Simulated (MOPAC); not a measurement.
# CH7BrSi2 (SMILES C[SiH]([SiH3])Br) at PM6-D3H4 (COSMO dmf)

Wanted: energy and one-electron properties of CH7BrSi2. 

The results are computed with MOPAC 23.2.5.

6 further runs of the same task are left out: 1 that didn't finish, 5 set aside as unsound or not needed.

## 1. Starting point

The species is CH7BrSi2 (11 atoms), meant as a singlet with charge 0. SMILES: `C[SiH]([SiH3])Br`. The shape comes from a force field and isn't a relaxed structure.

Bond lengths: C1–Si2 1.806 Å, Si2–Si3 2.273 Å, Si2–Br4 2.213 Å, C1–H5 1.159 Å, C1–H6 1.105 Å, C1–H7 1.101 Å, Si2–H8 1.446 Å, Si3–H9 1.550 Å, Si3–H10 1.496 Å, Si3–H11 1.491 Å. Some angles: C1–Si2–Si3 108.1°, C1–Si2–Br4 108.7°, Si3–Si2–Br4 108.8°, C1–Si2–H8 110.7°, Si3–Si2–H8 109.8°, Br4–Si2–H8 110.7°, Si2–C1–H5 110.3°, Si2–C1–H6 114.9°, Si2–C1–H7 115.3°, Si2–Si3–H9 111.1°.

## 2. Energy and one-electron properties at PM6-D3H4 (COSMO dmf)

File input.mop:

```
DAMP=0.5 ITRY=400 MULLIK LOCALIZE EPS=37.2 1SCF PL PM6-D3H4 THREADS=1 AUX(PRECISION=6)
properties of CH7BrSi2
C[SiH]([SiH3])Br
C
Si 1 r2
Si 2 r3 1 a3
Br 2 r4 1 a4 3 d4
H 1 r5 2 a5 4 d5
H 1 r6 5 a6 2 d6
H 1 r7 6 a7 5 d7
H 2 r8 1 a8 7 d8
H 3 r9 2 a9 8 d9
H 3 r10 9 a10 2 d10
H 3 r11 10 a11 9 d11

r2 1.805673
r3 2.272822
a3 108.050410
r4 2.212637
a4 108.674630
d4 -117.863750
r5 1.159146
a5 110.264980
d5 61.780100
r6 1.105483
a6 103.362450
d6 -123.324420
r7 1.100553
a7 107.119240
d7 110.238220
r8 1.445972
a8 110.701270
d8 -178.326610
r9 1.549517
a9 111.089190
d9 -60.687840
r10 1.496479
a10 105.363900
d10 121.758580
r11 1.491416
a11 108.484840
d11 -113.826290
```

On the command line:

```console
$ mopac input.mop
```

input.out:

```text
MOPAC v23.2.5
PM6-D3H4 CALCULATION RESULTS
[...]
           Empirical Formula: C H7 Si2 Br  =    11 atoms
      MOLECULAR POINT GROUP   :   C1
[...]
     SCF FIELD WAS ACHIEVED
[...]
          FINAL HEAT OF FORMATION =        -23.35450 KCAL/MOL =     -97.71521 KJ/MOL
          VAN DER WAALS AREA      =        152.13 SQUARE ANGSTROMS
          DIELECTRIC ENERGY       =         -0.15537 EV
          COSMO AREA              =        152.13 SQUARE ANGSTROMS
          COSMO VOLUME            =        153.46 CUBIC ANGSTROMS
          IONIZATION POTENTIAL    =          8.708112 EV
          HOMO LUMO ENERGIES (EV) =         -8.708 -0.924
          NO. OF FILLED LEVELS    =         13
          MOLECULAR WEIGHT        =        155.1413         POINT GROUP:  C1
[...]
                             CARTESIAN COORDINATES
   1    C        0.000000000     0.000000000     0.000000000
   2   Si        1.805673000     0.000000000     0.000000000
   3   Si        2.509915155     2.160963403     0.000000000
   4   Br        2.514145082    -0.979677163    -1.853122354
   5    H       -0.401484516    -1.087374796    -0.006759198
   6    H       -0.465820207     0.438740202     0.901449518
   7    H       -0.471096779     0.476908464    -0.872836209
   8    H        2.316817709    -0.682943254     1.167542129
   9    H        1.998924430     2.913900504     1.254183852
  10    H        1.977492816     2.929746086    -1.168310334
  11    H        3.996446319     2.281342988     0.007452562
           Empirical Formula: C H7 Si2 Br  =    11 atoms
[...]
              NET ATOMIC CHARGES AND DIPOLE CONTRIBUTIONS
  ATOM NO.   TYPE          CHARGE      No. of ELECS.   s-Pop       p-Pop       d-Pop
    1          C          -0.810103        4.8101     1.08890     3.72120
    2         Si           0.428555        3.5714     1.18356     1.75566     0.63223
    3         Si           0.051770        3.9482     1.26313     2.27415     0.41095
    4         Br          -0.323298        7.3233     1.95954     5.35998     0.00378
    5          H           0.225878        0.7741     0.77412
    6          H           0.224403        0.7756     0.77560
    7          H           0.213232        0.7868     0.78677
    8          H           0.025154        0.9748     0.97485
    9          H           0.002634        0.9974     0.99737
   10          H          -0.022110        1.0221     1.02211
   11          H          -0.016115        1.0161     1.01612
 DIPOLE           X         Y         Z       TOTAL
 POINT-CHG.    -1.197     1.307     3.228     3.683
 HYBRID        -0.889    -0.916    -1.149     1.717
 SUM           -2.086     0.391     2.080     2.972
[...]
 * JOB ENDED NORMALLY *
[...]
```

Wall time 0.06 s (1 thread of Arm Neoverse N1, shared host).

Atomic charges (e):

| atom | program's own | Mulliken |
| --- | --- | --- |
| C1 | -0.810 | -1.049 |
| Si2 | +0.429 | +0.534 |
| Si3 | +0.052 | +0.094 |
| Br4 | -0.323 | -0.340 |
| H5 | +0.226 | +0.255 |
| H6 | +0.224 | +0.262 |
| H7 | +0.213 | +0.250 |
| H8 | +0.025 | +0.056 |
| H9 | +0.003 | -0.001 |
| H10 | -0.022 | -0.034 |
| H11 | -0.016 | -0.026 |

## 3. Outcome

At PM6-D3H4 (COSMO dmf):

| quantity | value |
| --- | --- |
| dipole moment | 2.97 D |
| HOMO energy | -8.71 eV |
| LUMO energy | -0.92 eV |
| HOMO–LUMO gap | 7.78 eV |
| heat of formation | -23.4 kcal/mol |

What this shows: Mulliken charges run from -1.05 on C1 to +0.53 on Si2.
